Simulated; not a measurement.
# Shell filling in a Woods-Saxon well (radius 4.01 bohr*, depth 11.3 hartree*, edge 0.21 bohr*), N = 14 to 21

Which level does each new electron take in a Woods-Saxon well (radius 4.01 bohr*, depth 11.3 hartree*, edge 0.21 bohr*), and at which counts is the dot hardest to charge further? Each count tries a few candidate levels and keeps the lowest.

The numbers are computed with a radial solver (version 2): non-relativistic spin-polarised Kohn-Sham, LDA (Slater exchange, Perdew-Wang correlation), spherically averaged shells.

## Step 1: The model

| Item | Value |
| --- | --- |
| well | a Woods-Saxon well (radius 4.01 bohr*, depth 11.3 hartree*, edge 0.21 bohr*) |
| functional | LDA (Slater exchange, Perdew-Wang correlation) |
| levels | named by radial order: 1s, 1p, 1d, 2s, 1f and so on |
| units | effective atomic units, hartree* and bohr* |
| configuration carried in | 1s2 1p6 1d(up 5, down 0) (N = 13, energy -111.022996) |

The runs follow, count by count.

## Step 2: 14 electrons

Candidate: add 1d down. Settings:

```ini
kind = woods-saxon
xc = PW
radius = 4.01  # bohr
depth = 11.3  # hartree
edge = 0.21  # bohr
z = 0  # e
electrons = 14
background = 0  # e
configuration = 1s2 1p6 1d(up 5, down 1)
```

Started as:

```
$ python run_model.py task.json out
```

task.json names the series; the program runs every candidate in turn, and a move starts from the lowest state found so far. In the records, mag is the spin moment and err the last SCF error; their hartree and bohr are effective units.

Results of the run (chosen fields of its result record, rounded):

```text
status: converged
energy_total [hartree]: -117.033923
energy_kinetic [hartree]: 9.603975
energy_external [hartree]: -154.6363
energy_hartree [hartree]: 33.06914
energy_xc [hartree]: -5.070784
energy_background [hartree]: 0.0
orbitals [level, occupation, hartree, mean radius in bohr]:
  - ["1s up", 1, -6.42842, 2.5254]
  - ["1p up", 3, -6.23629, 2.67736]
  - ["1d up", 5, -5.92348, 2.8]
  - ["1s down", 1, -6.37291, 2.50961]
  - ["1p down", 3, -6.17743, 2.67223]
  - ["1d down", 1, -5.86307, 2.79931]
r2_mean [bohr^2]: 7.658831
mag [bohr magneton]: 4
err: 8.9e-11
```

Candidate: add 1f up. Changed: configuration = 1s2 1p6 1d(up 5, down 0) 1f(up 1, down 0).

Result:

```text
status: converged
energy_total [hartree]: -116.695588
energy_kinetic [hartree]: 10.02075
energy_external [hartree]: -154.583
energy_hartree [hartree]: 33.00876
energy_xc [hartree]: -5.142138
energy_background [hartree]: 0.0
orbitals [level, occupation, hartree, mean radius in bohr]:
  - ["1s up", 1, -6.44439, 2.52604]
  - ["1p up", 3, -6.25244, 2.67705]
  - ["1d up", 5, -5.93958, 2.7993]
  - ["1f up", 1, -5.52492, 2.901]
  - ["1s down", 1, -6.3607, 2.49891]
  - ["1p down", 3, -6.16305, 2.66724]
r2_mean [bohr^2]: 7.686932
mag [bohr magneton]: 6
err: 1.4e-10
```

Candidate: add 1f down. Changed: configuration = 1s2 1p6 1d(up 5, down 0) 1f(up 0, down 1).

Result:

```text
status: converged
energy_total [hartree]: -116.619068
energy_kinetic [hartree]: 10.0166
energy_external [hartree]: -154.5759
energy_hartree [hartree]: 33.0048
energy_xc [hartree]: -5.064618
energy_background [hartree]: 0.0
orbitals [level, occupation, hartree, mean radius in bohr]:
  - ["1s up", 1, -6.43413, 2.52073]
  - ["1p up", 3, -6.24112, 2.67447]
  - ["1d up", 5, -5.92754, 2.79804]
  - ["1s down", 1, -6.37758, 2.50805]
  - ["1p down", 3, -6.18177, 2.6717]
  - ["1f down", 1, -5.45238, 2.9032]
r2_mean [bohr^2]: 7.688926
mag [bohr magneton]: 4
err: 1.1e-10
```

Candidate: move 1d up to 1d down. Changed: configuration = 1s2 1p6 1d(up 4, down 2).

Result:

```text
status: converged
energy_total [hartree]: -116.98888
energy_kinetic [hartree]: 9.601724
energy_external [hartree]: -154.6322
energy_hartree [hartree]: 33.06673
energy_xc [hartree]: -5.025158
energy_background [hartree]: 0.0
orbitals [level, occupation, hartree, mean radius in bohr]:
  - ["1s up", 1, -6.41635, 2.52215]
  - ["1p up", 3, -6.22354, 2.67634]
  - ["1d up", 4, -5.91041, 2.79991]
  - ["1s down", 1, -6.38889, 2.51445]
  - ["1p down", 3, -6.19443, 2.67387]
  - ["1d down", 2, -5.88056, 2.79961]
r2_mean [bohr^2]: 7.659981
mag [bohr magneton]: 2
err: 9.2e-11
```

| candidate | configuration | above the lowest (hartree*) |
| --- | --- | --- |
| add 1d down | 1s2 1p6 1d(up 5, down 1) | lowest |
| add 1f up | 1s2 1p6 1d(up 5, down 0) 1f(up 1, down 0) | 0.338 |
| add 1f down | 1s2 1p6 1d(up 5, down 0) 1f(up 0, down 1) | 0.415 |
| move 1d up to 1d down | 1s2 1p6 1d(up 4, down 2) | 0.0450 |

The series goes on from 1s2 1p6 1d(up 5, down 1).

## Step 3: Electron number 15

Candidate: add 1d down. Settings:

```ini
kind = woods-saxon
xc = PW
radius = 4.01  # bohr
depth = 11.3  # hartree
edge = 0.21  # bohr
z = 0  # e
electrons = 15
background = 0  # e
configuration = 1s2 1p6 1d(up 5, down 2)
```

Results of the run (chosen fields of its result record, rounded):

```text
status: converged
energy_total [hartree]: -122.748754
energy_kinetic [hartree]: 10.524
energy_external [hartree]: -165.4711
energy_hartree [hartree]: 37.69929
energy_xc [hartree]: -5.50091
energy_background [hartree]: 0.0
orbitals [level, occupation, hartree, mean radius in bohr]:
  - ["1s up", 1, -6.10679, 2.54581]
  - ["1p up", 3, -5.91827, 2.69295]
  - ["1d up", 5, -5.60938, 2.8127]
  - ["1s down", 1, -6.06708, 2.53526]
  - ["1p down", 3, -5.87635, 2.68957]
  - ["1d down", 2, -5.56645, 2.81232]
r2_mean [bohr^2]: 7.771329
mag [bohr magneton]: 3
err: 1.1e-10
```

Candidate: add 1f up. Changed: configuration = 1s2 1p6 1d(up 5, down 1) 1f(up 1, down 0).

Result:

```text
status: converged
energy_total [hartree]: -122.395798
energy_kinetic [hartree]: 10.93744
energy_external [hartree]: -165.4164
energy_hartree [hartree]: 37.63704
energy_xc [hartree]: -5.553859
energy_background [hartree]: 0.0
orbitals [level, occupation, hartree, mean radius in bohr]:
  - ["1s up", 1, -6.12266, 2.54649]
  - ["1p up", 3, -5.93432, 2.69268]
  - ["1d up", 5, -5.6254, 2.81204]
  - ["1f up", 1, -5.2147, 2.91174]
  - ["1s down", 1, -6.05654, 2.52599]
  - ["1p down", 3, -5.86397, 2.68518]
  - ["1d down", 1, -5.55287, 2.81016]
r2_mean [bohr^2]: 7.797303
mag [bohr magneton]: 5
err: 1.1e-10
```

Candidate: add 1f down. Changed: configuration = 1s2 1p6 1d(up 5, down 1) 1f(up 0, down 1).

Result:

```text
status: converged
energy_total [hartree]: -122.337973
energy_kinetic [hartree]: 10.9342
energy_external [hartree]: -165.411
energy_hartree [hartree]: 37.63416
energy_xc [hartree]: -5.495296
energy_background [hartree]: 0.0
orbitals [level, occupation, hartree, mean radius in bohr]:
  - ["1s up", 1, -6.11221, 2.54138]
  - ["1p up", 3, -5.92286, 2.69018]
  - ["1d up", 5, -5.61325, 2.81082]
  - ["1s down", 1, -6.07155, 2.53362]
  - ["1p down", 3, -5.88049, 2.6889]
  - ["1d down", 1, -5.57041, 2.81199]
  - ["1f down", 1, -5.15958, 2.91344]
r2_mean [bohr^2]: 7.79858
mag [bohr magneton]: 3
err: 1.4e-10
```

Candidate: move 1d up to 1d down. Changed: configuration = 1s2 1p6 1d(up 4, down 3).

Result:

```text
status: converged
energy_total [hartree]: -122.720232
energy_kinetic [hartree]: 10.52254
energy_external [hartree]: -165.4685
energy_hartree [hartree]: 37.6978
energy_xc [hartree]: -5.472024
energy_background [hartree]: 0.0
orbitals [level, occupation, hartree, mean radius in bohr]:
  - ["1s up", 1, -6.09466, 2.5427]
  - ["1p up", 3, -5.90548, 2.69197]
  - ["1d up", 4, -5.5963, 2.81261]
  - ["1s down", 1, -6.0815, 2.53923]
  - ["1p down", 3, -5.8916, 2.69087]
  - ["1d down", 3, -5.58209, 2.8125]
r2_mean [bohr^2]: 7.771956
mag [bohr magneton]: 1
err: 1.1e-10
```

| candidate | configuration | above the lowest (hartree*) |
| --- | --- | --- |
| add 1d down | 1s2 1p6 1d(up 5, down 2) | lowest |
| add 1f up | 1s2 1p6 1d(up 5, down 1) 1f(up 1, down 0) | 0.353 |
| add 1f down | 1s2 1p6 1d(up 5, down 1) 1f(up 0, down 1) | 0.411 |
| move 1d up to 1d down | 1s2 1p6 1d(up 4, down 3) | 0.0285 |

Lowest: 1s2 1p6 1d(up 5, down 2).

## Step 4: 16 electrons

Candidate: add 1d down. Settings:

```ini
kind = woods-saxon
xc = PW
radius = 4.01  # bohr
depth = 11.3  # hartree
edge = 0.21  # bohr
z = 0  # e
electrons = 16
background = 0  # e
configuration = 1s2 1p6 1d(up 5, down 3)
```

Results of the run (chosen fields of its result record, rounded):

```text
status: converged
energy_total [hartree]: -128.16663
energy_kinetic [hartree]: 11.44378
energy_external [hartree]: -176.2835
energy_hartree [hartree]: 42.62266
energy_xc [hartree]: -5.94956
energy_background [hartree]: 0.0
orbitals [level, occupation, hartree, mean radius in bohr]:
  - ["1s up", 1, -5.7868, 2.56552]
  - ["1p up", 3, -5.60169, 2.70801]
  - ["1d up", 5, -5.29653, 2.82499]
  - ["1s down", 1, -5.76143, 2.55918]
  - ["1p down", 3, -5.575, 2.70601]
  - ["1d down", 3, -5.26924, 2.82481]
r2_mean [bohr^2]: 7.875737
mag [bohr magneton]: 2
err: 1.1e-10
```

Candidate: add 1f up. Changed: configuration = 1s2 1p6 1d(up 5, down 2) 1f(up 1, down 0).

Result:

```text
status: converged
energy_total [hartree]: -127.800956
energy_kinetic [hartree]: 11.85397
energy_external [hartree]: -176.2275
energy_hartree [hartree]: 42.55881
energy_xc [hartree]: -5.986184
energy_background [hartree]: 0.0
orbitals [level, occupation, hartree, mean radius in bohr]:
  - ["1s up", 1, -5.80252, 2.56623]
  - ["1p up", 3, -5.61759, 2.70779]
  - ["1d up", 5, -5.31241, 2.82436]
  - ["1f up", 1, -4.90551, 2.92216]
  - ["1s down", 1, -5.75214, 2.551]
  - ["1p down", 3, -5.56413, 2.70208]
  - ["1d down", 2, -5.25731, 2.82283]
r2_mean [bohr^2]: 7.89977
mag [bohr magneton]: 4
err: 9.9e-11
```

Candidate: add 1f down. Changed: configuration = 1s2 1p6 1d(up 5, down 2) 1f(up 0, down 1).

Result:

```text
status: converged
energy_total [hartree]: -127.759709
energy_kinetic [hartree]: 11.8516
energy_external [hartree]: -176.2237
energy_hartree [hartree]: 42.55681
energy_xc [hartree]: -5.944419
energy_background [hartree]: 0.0
orbitals [level, occupation, hartree, mean radius in bohr]:
  - ["1s up", 1, -5.79196, 2.56131]
  - ["1p up", 3, -5.60607, 2.70538]
  - ["1d up", 5, -5.30024, 2.82319]
  - ["1s down", 1, -5.76571, 2.55751]
  - ["1p down", 3, -5.57896, 2.70525]
  - ["1d down", 2, -5.27301, 2.82438]
  - ["1f down", 1, -4.86602, 2.92338]
r2_mean [bohr^2]: 7.900554
mag [bohr magneton]: 2
err: 1.4e-10
```

Candidate: move 1d up to 1d down. Changed: configuration = 1s2 1p6 1d(up 4, down 4).

Result:

```text
status: converged
energy_total [hartree]: -128.153006
energy_kinetic [hartree]: 11.44307
energy_external [hartree]: -176.2823
energy_hartree [hartree]: 42.62195
energy_xc [hartree]: -5.935762
energy_background [hartree]: 0.0
orbitals [level, occupation, hartree, mean radius in bohr]:
  - ["1s up", 1, -5.77463, 2.56253]
  - ["1p up", 3, -5.58889, 2.70708]
  - ["1d up", 4, -5.28346, 2.82491]
  - ["1s down", 1, -5.77463, 2.56253]
  - ["1p down", 3, -5.58889, 2.70708]
  - ["1d down", 4, -5.28346, 2.82491]
r2_mean [bohr^2]: 7.875999
mag [bohr magneton]: 0
err: 2.4e-10
```

| candidate | configuration | above the lowest (hartree*) |
| --- | --- | --- |
| add 1d down | 1s2 1p6 1d(up 5, down 3) | lowest |
| add 1f up | 1s2 1p6 1d(up 5, down 2) 1f(up 1, down 0) | 0.366 |
| add 1f down | 1s2 1p6 1d(up 5, down 2) 1f(up 0, down 1) | 0.407 |
| move 1d up to 1d down | 1s2 1p6 1d(up 4, down 4) | 0.0136 |

Kept: 1s2 1p6 1d(up 5, down 3).

From the same record, its empty bound levels (hartree) and its density (bohr, e/bohr³):

```text
empty: [["2s up", -4.7226], ["1f up", -4.8898], ["2p up", -4.1876], ["2s down", -4.7096], ["1f down", -4.8624], ["2p down", -4.1709]]
r: [0.1123, 0.3943, 0.6764, 0.9585, 1.241, 1.523, 1.805, 2.087, 2.369, 2.651, 2.933, 3.215, 3.497, 3.779, 4.061, 4.343, 4.625, 4.908, 5.19, 5.472]
n: [0.007208, 0.008705, 0.01234, 0.01906, 0.03005, 0.04619, 0.06728, 0.09085, 0.1109, 0.1186, 0.1056, 0.07288, 0.03494, 0.01017, 0.00168, 0.0001811, 1.629e-05, 1.393e-06, 1.209e-07, 1.081e-08]
```

## Step 5: Electron number 17

Candidate: add 1d down. Settings:

```ini
kind = woods-saxon
xc = PW
radius = 4.01  # bohr
depth = 11.3  # hartree
edge = 0.21  # bohr
z = 0  # e
electrons = 17
background = 0  # e
configuration = 1s2 1p6 1d(up 5, down 4)
```

Results of the run (chosen fields of its result record, rounded):

```text
status: converged
energy_total [hartree]: -133.287175
energy_kinetic [hartree]: 12.36351
energy_external [hartree]: -187.0732
energy_hartree [hartree]: 47.83741
energy_xc [hartree]: -6.414924
energy_background [hartree]: 0.0
orbitals [level, occupation, hartree, mean radius in bohr]:
  - ["1s up", 1, -5.4684, 2.58456]
  - ["1p up", 3, -5.28651, 2.7226]
  - ["1d up", 5, -4.98492, 2.8369]
  - ["1s down", 1, -5.45619, 2.58168]
  - ["1p down", 3, -5.2737, 2.72169]
  - ["1d down", 4, -4.97184, 2.83683]
r2_mean [bohr^2]: 7.973363
mag [bohr magneton]: 1
err: 1.1e-10
```

Candidate: add 1f up. Changed: configuration = 1s2 1p6 1d(up 5, down 3) 1f(up 1, down 0).

Result:

```text
status: converged
energy_total [hartree]: -132.910226
energy_kinetic [hartree]: 12.77051
energy_external [hartree]: -187.0161
energy_hartree [hartree]: 47.77217
energy_xc [hartree]: -6.436826
energy_background [hartree]: 0.0
orbitals [level, occupation, hartree, mean radius in bohr]:
  - ["1s up", 1, -5.48396, 2.5853]
  - ["1p up", 3, -5.30225, 2.72241]
  - ["1d up", 5, -5.00064, 2.83631]
  - ["1f up", 1, -4.59737, 2.93227]
  - ["1s down", 1, -5.44787, 2.57434]
  - ["1p down", 3, -5.26399, 2.71811]
  - ["1d down", 3, -4.96117, 2.835]
r2_mean [bohr^2]: 7.99564
mag [bohr magneton]: 3
err: 9.4e-11
```

Candidate: add 1f down. Changed: configuration = 1s2 1p6 1d(up 5, down 3) 1f(up 0, down 1).

Result:

```text
status: converged
energy_total [hartree]: -132.883929
energy_kinetic [hartree]: 12.76897
energy_external [hartree]: -187.0136
energy_hartree [hartree]: 47.77093
energy_xc [hartree]: -6.4102
energy_background [hartree]: 0.0
orbitals [level, occupation, hartree, mean radius in bohr]:
  - ["1s up", 1, -5.47331, 2.58055]
  - ["1p up", 3, -5.29069, 2.72008]
  - ["1d up", 5, -4.98846, 2.83517]
  - ["1s down", 1, -5.46031, 2.58]
  - ["1p down", 3, -5.2775, 2.72087]
  - ["1d down", 3, -4.97543, 2.83635]
  - ["1f down", 1, -4.5721, 2.93305]
r2_mean [bohr^2]: 7.996077
mag [bohr magneton]: 1
err: 1.2e-10
```

| candidate | configuration | above the lowest (hartree*) |
| --- | --- | --- |
| add 1d down | 1s2 1p6 1d(up 5, down 4) | lowest |
| add 1f up | 1s2 1p6 1d(up 5, down 3) 1f(up 1, down 0) | 0.377 |
| add 1f down | 1s2 1p6 1d(up 5, down 3) 1f(up 0, down 1) | 0.403 |

Kept: 1s2 1p6 1d(up 5, down 4).

(Part 1 of 2 ends here.)
